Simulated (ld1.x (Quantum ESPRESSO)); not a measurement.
# An ultrasoft potential for Pm, from input to tests

Task: generate the file, and judge it by its errors in other configurations, its logarithmic derivatives, its ghosts and its cutoff.

The numbers are computed with ld1.x (Quantum ESPRESSO) 7.5 (PBE, scalar-relativistic, spin-unpolarised reference atom).

## (1) Starting point

The settings as typed:

* element: promethium (Pm, Z = 61)
* type: ultrasoft
* frozen core: [Kr] 4d10
* valence charge: 15
* reference configuration: 4f5 5s2 5p6 5d1 6s1 6p0
* partial waves: 5s (bound): rcut 2.20, rcutus 2.45 bohr; 6s (bound): rcut 2.20, rcutus 2.45 bohr; 5p (bound): rcut 2.30, rcutus 2.80 bohr; 6p (bound, empty): rcut 2.30, rcutus 2.80 bohr; 5d (bound): rcut 3.30, rcutus 4.25 bohr; 5d channel at 3.15 Ry: rcut 3.30, rcutus 4.25 bohr; 4f (bound): rcut 1.35, rcutus 1.60 bohr; 4f channel at 0.6 Ry: rcut 1.35, rcutus 1.60 bohr
* local potential: all-electron potential smoothed inside 3.15 bohr (lloc = -2)
* core correction: not asked for
* augmentation charge: PSQ, radius 1.40 bohr

The nodes and maxima of the atom's own shells, from an earlier all-electron run, set the scale for the radii.

All-electron outer shells of the reference configuration (PBE, scalar-relativistic, ld1.x):

| shell | level (eV) | outermost node (bohr) | outermost maximum (bohr) |
| --- | --- | --- | --- |
| 4p | -235.69 | 0.31 | 0.58 |
| 4d | -121.73 | 0.29 | 0.60 |
| 5s | -40.72 | 0.70 | 1.29 |
| 5p | -21.60 | 0.75 | 1.48 |
| 6s | -3.15 | 1.74 | 3.82 |
| 5d | -1.20 | 0.86 | 2.29 |
| 4f | -1.10 | – | 0.64 |
| 6p | -1.04 | 2.12 | 5.28 |

## (2) The generation run

Contents of Pm.in:

```
 &input
   title='Pm', zed=61., rel=1, dft='PBE', iswitch=3,
   config='[Xe] 4f5 5d1 6s1 6p0',
   nld=4, rlderiv=4.60, eminld=-5.0, emaxld=5.0, deld=0.02
 /
 &inputp
   pseudotype=3, tm=.true., lloc=-2, rcloc=3.15,
   nlcc=.false.,
   which_augfun='PSQ', rmatch_augfun=1.40,
   file_pseudopw='Pm.UPF', file_wfcaegen='ae.wfc', file_wfcncgen='nc.wfc', file_beta='beta', file_chi='chi', file_wfcusgen='us.wfc'
 /
8
5S  1  0   2.00   0.00  2.20  2.45  0.0
6S  2  0   1.00   0.00  2.20  2.45  0.0
5P  2  1   6.00   0.00  2.30  2.80  0.0
6P  3  1   0.00   0.00  2.30  2.80  0.0
5D  3  2   1.00   0.00  3.30  4.25  0.0
5D  3  2   0.00   3.15  3.30  4.25  0.0
4F  4  3   5.00   0.00  1.35  1.60  0.0
4F  4  3   0.00   0.60  1.35  1.60  0.0
 &test
   configts(1)='4f5 5s2 5p6 5d1 6s1 6p0'
 /
```

Launch:

```console
$ ld1.x < Pm.in > Pm.out
```

The output, Pm.out (without the banner and most projector matrices):

```text
     Program LD1 v.7.5
     --------------------------- All-electron run ----------------------------

     Pm
     scalar relativistic calculation

     atomic number is 61.00
     dft =PBE   lsd =0 sic =0 latt =0  beta=0.20 tr2=1.0E-14
     Exchange-correlation= PBE
                           (   1   4   3   4   0   0   0)
     mesh =1259 r(mesh) = 100.89962 a.u. xmin = -7.00 dx = 0.01250
     1 Ry =  13.60569312 eV, c = 137.03599908

     n l     nl                  e(Ry)          e(Ha)          e(eV)
     1 0     1S 1( 2.00)     -3309.1691     -1654.5846    -45023.5399
     2 0     2S 1( 2.00)      -537.9630      -268.9815     -7319.3592
     2 1     2P 1( 6.00)      -480.3805      -240.1903     -6535.9097
     3 0     3S 1( 2.00)      -117.2566       -58.6283     -1595.3578
     3 1     3P 1( 6.00)       -99.1787       -49.5893     -1349.3949
     4 0     4S 1( 2.00)       -23.2549       -11.6274      -316.3990
     4 1     4P 1( 6.00)       -17.3231        -8.6615      -235.6924
     3 2     3D 1(10.00)       -74.4125       -37.2063     -1012.4341
     5 0     5S 1( 2.00)        -2.9931        -1.4966       -40.7237
     5 1     5P 1( 6.00)        -1.5876        -0.7938       -21.5999
     4 2     4D 1(10.00)        -8.9472        -4.4736      -121.7322
     4 3     4F 1( 5.00)        -0.0812        -0.0406        -1.1049
     5 2     5D 1( 1.00)        -0.0885        -0.0443        -1.2042
     6 0     6S 1( 1.00)        -0.2318        -0.1159        -3.1543
     6 1     6P 1( 0.00)        -0.0768        -0.0384        -1.0450

     final scf error:  3.1E-15 reached in  31 iterations

     Etot =  -20041.002962 Ry,  -10020.501481 Ha, -272671.736179 eV

     Ekin =   21377.128892 Ry,   10688.564446 Ha,  290850.655562 eV
     Encl =  -48735.600098 Ry,  -24367.800049 Ha, -663081.619098 eV
     Eh   =    7774.809655 Ry,    3887.404828 Ha,  105781.674257 eV
     Exc  =    -457.341412 Ry,    -228.670706 Ha,   -6222.446899 eV

     normalization and overlap integrals

     s(1S/1S) =  1.000000  <r> =   0.0232  <r2> =    0.0007  r(max) =   0.0148
     s(2S/2S) =  1.000000  <r> =   0.0990  <r2> =    0.0116  r(max) =   0.0843
     s(2P/2P) =  1.000000  <r> =   0.0871  <r2> =    0.0093  r(max) =   0.0673
     s(3S/3S) =  1.000000  <r> =   0.2605  <r2> =    0.0775  r(max) =   0.2379
     s(3P/3P) =  1.000000  <r> =   0.2588  <r2> =    0.0776  r(max) =   0.2350
     s(4S/4S) =  1.000000  <r> =   0.5928  <r2> =    0.3965  r(max) =   0.5497
     s(4P/4P) =  1.000000  <r> =   0.6277  <r2> =    0.4480  r(max) =   0.5779
     s(3D/3D) =  1.000000  <r> =   0.2362  <r2> =    0.0657  r(max) =   0.1924
     s(5S/5S) =  1.000000  <r> =   1.4429  <r2> =    2.3445  r(max) =   1.2861
     s(5P/5P) =  1.000000  <r> =   1.7022  <r2> =    3.3011  r(max) =   1.4757
     s(4D/4D) =  1.000000  <r> =   0.6880  <r2> =    0.5494  r(max) =   0.6000
     s(4F/4F) =  1.000004  <r> =   1.0875  <r2> =    1.7407  r(max) =   0.6387
     s(5D/5D) =  1.000000  <r> =   3.6986  <r2> =   17.6978  r(max) =   2.2856
     s(6S/6S) =  1.000000  <r> =   4.5397  <r2> =   23.5350  r(max) =   3.8157
     s(6P/6P) =  1.000000  <r> =   6.5752  <r2> =   50.0432  r(max) =   5.2811

     ------------------------ End of All-electron run ------------------------

     --------------------- Generating US pseudopotential ---------------------

      Generating local potential from pseudized AE potential:
      Matching radius rcloc =   3.1500
      Enforcing V''(0)=0 (lloc=-2)

      Local pseudo, rcloc= 3.124 Estimated cut-off energy=     3.37 Ry
      Wfc-us  5S rcutus= 2.433  Estimated cut-off energy=     9.43 Ry
      Wfc-us  6S rcutus= 2.433  Estimated cut-off energy=    19.08 Ry
      Wfc-us  5P rcutus= 2.827  Estimated cut-off energy=    10.76 Ry
      Wfc-us  6P rcutus= 2.827  Estimated cut-off energy=    20.01 Ry
      Wfc-us  5D rcutus= 4.217  Estimated cut-off energy=     6.45 Ry
      Wfc-us  5D rcutus= 4.217  Estimated cut-off energy=    11.09 Ry
      Wfc-us  4F rcutus= 1.591  Estimated cut-off energy=    62.62 Ry
      Wfc-us  4F rcutus= 1.591  Estimated cut-off energy=    78.22 Ry

     Q pseudized with Bessel functions
     Expected ecutrho=     304.7298 due to l1=  3   l2=  3

     ------------------- End of pseudopotential generation -------------------

     [... the all-electron block is printed once more ...]


     Computing logarithmic derivative in   4.57403
     Computing logarithmic derivative in   4.57403
     Computing the partial wave expansion
     R is outside the sphere for l=    0 j= 0.00
     R is outside the sphere for l=    0 j= 0.00
     R is outside the sphere for l=    1 j= 0.00
     R is outside the sphere for l=    1 j= 0.00
     R is outside the sphere for l=    2 j= 0.00
     R is outside the sphere for l=    2 j= 0.00
     R is outside the sphere for l=    3 j= 0.00
     R is outside the sphere for l=    3 j= 0.00

     ---------------------- Testing the pseudopotential ----------------------

     Pm
     scalar relativistic calculation

     atomic number is 61.00   valence charge is 15.00
     dft =PBE   lsd =0 sic =0 latt =0  beta=0.20 tr2=1.0E-14
     mesh =1259 r(mesh) = 100.89962 xmin = -7.00 dx = 0.01250

     n l     nl             e AE (Ry)        e PS (Ry)    De AE-PS (Ry)
     4 3     4F   1( 5.00)       -0.08121       -0.08120       -0.00001
     1 0     5S   1( 2.00)       -2.99314       -2.99313       -0.00001
     2 1     5P   1( 6.00)       -1.58756       -1.58756       -0.00001
     3 2     5D   1( 1.00)       -0.08851       -0.08850       -0.00000
     2 0     6S   1( 1.00)       -0.23184       -0.23184       -0.00000
     3 1     6P   1( 0.00)       -0.07681       -0.07681       -0.00000

     eps = 7.7E-15  iter = 12

     Etot =  -20041.002962 Ry,  -10020.501481 Ha, -272671.736179 eV
     Etotps =  -135.275059 Ry,     -67.637530 Ha,   -1840.510946 eV

     Ekin =      35.057453 Ry,      17.528727 Ha,     476.980950 eV
     Encl =    -251.499328 Ry,    -125.749664 Ha,   -3421.822682 eV
     Ehrt =     123.851751 Ry,      61.925876 Ha,    1685.088919 eV
     Ecxc =     -15.944502 Ry,      -7.972251 Ha,    -216.936002 eV
     Epseu=     -26.740433 Ry,     -13.370217 Ha,    -363.822132 eV

     ---------------------- End of pseudopotential test ----------------------
```

It took 2.7 s on 1 thread of Neoverse-N1, shared host. This counts the later configuration tests of the new file too.

All-electron and pseudo partial waves u(r) = r·R(r), from the program's wave files:

| r (bohr) | 5d AE | 5d PS |
| --- | --- | --- |
| 0.213 | 0.0923 | 0.0007 |
| 0.425 | -0.1809 | 0.0056 |
| 0.638 | -0.1748 | 0.0183 |
| 0.850 | -0.0076 | 0.0410 |
| 1.062 | 0.1716 | 0.0748 |
| 1.275 | 0.3145 | 0.1192 |
| 1.488 | 0.4137 | 0.1718 |
| 1.700 | 0.4757 | 0.2290 |
| 1.912 | 0.5103 | 0.2868 |
| 2.125 | 0.5255 | 0.3413 |
| 2.338 | 0.5277 | 0.3882 |
| 2.550 | 0.5215 | 0.4246 |
| 2.762 | 0.5100 | 0.4492 |
| 2.975 | 0.4954 | 0.4617 |
| 3.188 | 0.4789 | 0.4632 |
| 3.400 | 0.4617 | 0.4560 |
| 3.613 | 0.4441 | 0.4428 |
| 3.825 | 0.4265 | 0.4265 |
| 4.038 | 0.4089 | 0.4090 |
| 4.250 | 0.3916 | 0.3916 |
| 4.462 | 0.3745 | 0.3745 |
| 4.675 | 0.3575 | 0.3575 |
| 4.888 | 0.3407 | 0.3407 |
| 5.100 | 0.3243 | 0.3243 |
| 5.313 | 0.3082 | 0.3082 |
| 5.525 | 0.2926 | 0.2926 |

## (3) Transferability test

Contents of Pm.test.in:

```
 &input
   title='Pm', zed=61., rel=1, dft='PBE', iswitch=2,
   config='[Xe] 4f5 5d1 6s1 6p0'
 /
 &test
   file_pseudo='Pm.UPF', nconf=8,
   configts(1)='4f5 5s2 5p6 5d1 6s1 6p0',
   configts(2)='4f5 5s2 5p6 5d0 6s2 6p0',
   configts(3)='4f5 5s2 5p6 5d0 6s1 6p0',
   configts(4)='4f5 5s2 5p6 5d0 6s0 6p0',
   configts(5)='4f5 5s2 5p6 5d0.5 6s1.5 6p0',
   configts(6)='4f4 5s2 5p6 5d0 6s0 6p0',
   configts(7)='4f5 5s2 5p6 5d0 6s0 6p2',
   configts(8)='4f5 5s2 5p6 5d1 6s0 6p0'
 /
```

Launch:

```console
$ ld1.x < Pm.test.in > Pm.test.out
```

Pm.test.out, the pseudopotential blocks:

```text
     ---------------------- Testing the pseudopotential ----------------------

     Pm
     scalar relativistic calculation

     atomic number is 61.00   valence charge is 15.00
     dft =PBE   lsd =0 sic =0 latt =0  beta=0.20 tr2=1.0E-14
     mesh =1259 r(mesh) = 100.89962 xmin = -7.00 dx = 0.01250

     n l     nl             e AE (Ry)        e PS (Ry)    De AE-PS (Ry)
     4 3     4F   1( 5.00)       -0.08121       -0.08120       -0.00001
     1 0     5S   1( 2.00)       -2.99314       -2.99313       -0.00001
     2 1     5P   1( 6.00)       -1.58756       -1.58756       -0.00001
     3 2     5D   1( 1.00)       -0.08851       -0.08850       -0.00000
     2 0     6S   1( 1.00)       -0.23184       -0.23184       -0.00000
     3 1     6P   1( 0.00)       -0.07681       -0.07681       -0.00000

     eps = 7.5E-15  iter = 12

     Etot =  -20041.002962 Ry,  -10020.501481 Ha, -272671.736179 eV
     Etotps =  -135.275059 Ry,     -67.637530 Ha,   -1840.510946 eV

     Ekin =      35.057453 Ry,      17.528727 Ha,     476.980950 eV
     Encl =    -251.499328 Ry,    -125.749664 Ha,   -3421.822682 eV
     Ehrt =     123.851751 Ry,      61.925876 Ha,    1685.088919 eV
     Ecxc =     -15.944502 Ry,      -7.972251 Ha,    -216.936002 eV
     Epseu=     -26.740433 Ry,     -13.370217 Ha,    -363.822132 eV

     ---------------------- End of pseudopotential test ----------------------
```

7 tests gave no usable energy difference (4f5 5s2 5p6 5d0 6s2 6p0; 4f5 5s2 5p6 5d0 6s1 6p0; 4f5 5s2 5p6 5d0 6s0 6p0; 4f5 5s2 5p6 5d0.5 6s1.5 6p0; others); the test run stopped with "negative rho".

## (4) Logarithmic derivatives

Taken from the files of the generation run. The phase is arctan(r·u′/u) with u = r·R, unwrapped, with energies in Ry. A pole is an energy at which the radial function vanishes at the test radius. The pseudo phase is shifted by a multiple of π to meet the all-electron one at the reference energy. Levels narrower than the energy grid can be missing from the poles. The last column is the largest difference on the grid between −1 and +1 Ry.

| channel | radius (bohr) | reference (Ry) | poles AE | poles PS | window around the reference with phases within 0.05 rad (Ry) | largest difference near zero (rad) |
| --- | --- | --- | --- | --- | --- | --- |
| s | 4.57 | -0.23 | -2.99, 0.30, 3.09 | -2.99, 0.30, 3.09 | below 4.7 | 0.000 |
| p | 4.57 | -0.08 | -1.59, 0.86, 3.85 | -1.59, 0.86, 3.72 | below 2.0 | 0.001 |
| d | 4.57 | -0.09 | 0.09, 1.99 | 0.12, 2.26 | below 0.2 | 1.774 |
| f | 4.57 | -0.08 | -0.07, 1.48, 3.80 | -0.07, 1.49, 3.98 | below 2.3 | 0.000 |

Phases (rad) along the scan:

| E (Ry) | d AE | d PS | p AE | p PS |
| --- | --- | --- | --- | --- |
| -5.00 | 1.473 | 1.473 | 1.470 | 1.470 |
| -4.48 | 1.467 | 1.468 | 1.464 | 1.464 |
| -3.96 | 1.460 | 1.461 | 1.457 | 1.457 |
| -3.44 | 1.452 | 1.453 | 1.448 | 1.448 |
| -2.92 | 1.442 | 1.444 | 1.436 | 1.436 |
| -2.40 | 1.428 | 1.431 | 1.420 | 1.420 |
| -1.88 | 1.409 | 1.413 | 1.394 | 1.394 |
| -1.36 | 1.379 | 1.386 | -1.767 | -1.767 |
| -0.84 | 1.321 | 1.333 | -1.843 | -1.843 |
| -0.32 | 1.067 | 1.099 | -2.084 | -2.084 |
| 0.20 | -1.695 | -1.640 | -4.135 | -4.135 |
| 0.72 | -2.383 | -1.886 | -4.667 | -4.668 |
| 1.24 | -4.435 | -3.043 | -4.809 | -4.811 |
| 1.76 | -4.666 | -4.521 | -5.015 | -5.027 |
| 2.28 | -4.764 | -4.718 | -6.929 | -7.061 |
| 2.80 | -4.880 | -4.866 | -7.682 | -7.699 |
| 3.32 | -5.487 | -5.456 | -7.796 | -7.808 |
| 3.84 | -7.582 | -7.489 | -7.853 | -7.866 |
| 4.36 | -7.763 | -7.710 | -7.900 | -7.922 |
| 4.88 | -7.826 | -7.780 | -7.962 | -8.020 |

## (5) Plane-wave convergence, by spherical Bessel functions

A separate test, outside the generator: the pseudo-atom's Hamiltonian at the reference potential is diagonalised in spherical Bessel functions j_l(qr) that vanish at 20 bohr, with q² up to the cutoff.

All-electron valence levels (Ry): 5s -2.9931, 6s -0.2318, 5p -1.5876, 6p -0.0768, 5d -0.0885, 4f -0.0812. The lowest levels of each channel (Ry) by cutoff; the last column sums, over occupied levels, occupation times the distance from the level at 400 Ry. A positive value at high cutoff is not a bound level.

| cutoff (Ry) | s #1 | s #2 | p #1 | p #2 | d #1 | f #1 | Σ f·Δε (mRy) |
| --- | --- | --- | --- | --- | --- | --- | --- |
| 8 | -2.9904 | -0.2173 | -1.5836 | -0.0654 | -0.0885 | 0.0826 | 862.9 |
| 12 | -2.9928 | -0.2289 | -1.5873 | -0.0720 | -0.0885 | 0.0826 | 824.6 |
| 18 | -2.9931 | -0.2318 | -1.5875 | -0.0765 | -0.0885 | 0.0826 | 819.5 |
| 25 | -2.9931 | -0.2318 | -1.5876 | -0.0766 | -0.0885 | 0.0824 | 818.6 |
| 35 | -2.9931 | -0.2318 | -1.5876 | -0.0767 | -0.0885 | 0.0007 | 409.9 |
| 45 | -2.9931 | -0.2318 | -1.5876 | -0.0767 | -0.0885 | -0.0726 | 43.0 |
| 55 | -2.9931 | -0.2318 | -1.5876 | -0.0767 | -0.0885 | -0.0800 | 6.1 |
| 70 | -2.9931 | -0.2318 | -1.5876 | -0.0767 | -0.0885 | -0.0804 | 4.0 |
| 90 | -2.9931 | -0.2318 | -1.5876 | -0.0767 | -0.0885 | -0.0811 | 0.7 |
| 110 | -2.9931 | -0.2318 | -1.5876 | -0.0767 | -0.0885 | -0.0812 | 0.4 |
| 400 | -2.9931 | -0.2318 | -1.5876 | -0.0767 | -0.0885 | -0.0812 | 0.0 |

The sum stays within 10 mRy from 55 Ry and within 1 mRy from 90 Ry. The sum leaves out empty levels, which can need more. Ghost test: no level below the all-electron spectrum of its channel (s, p, d, f tested).

## (6) Summary of results

| quantity | value |
| --- | --- |
| cutoffs for 10 and 1 mRy, occupied levels | 55 Ry and 90 Ry |
| bound ghosts | none found |
| configuration tests | no usable energy difference |
| largest phase difference near zero energy, channels read | 1.774 rad |
| lowest eigenvalue of the overlap (Bessel basis) | 0.080 (p) |
| density cutoff estimated by the generator | 305 Ry |

**Reading.** The test run broke off, so later configurations gave nothing; no test gave an energy difference. It counts as of middling hardness, with 55 Ry needed at the looser tolerance. The slowest occupied level is 4f: taken alone it needs 70 Ry to come within 1 mRy, against 15 Ry for 6s. It is free of bound ghosts as far as tested. Of the channels read, d scatters worst near zero energy, by up to 1.77 rad.
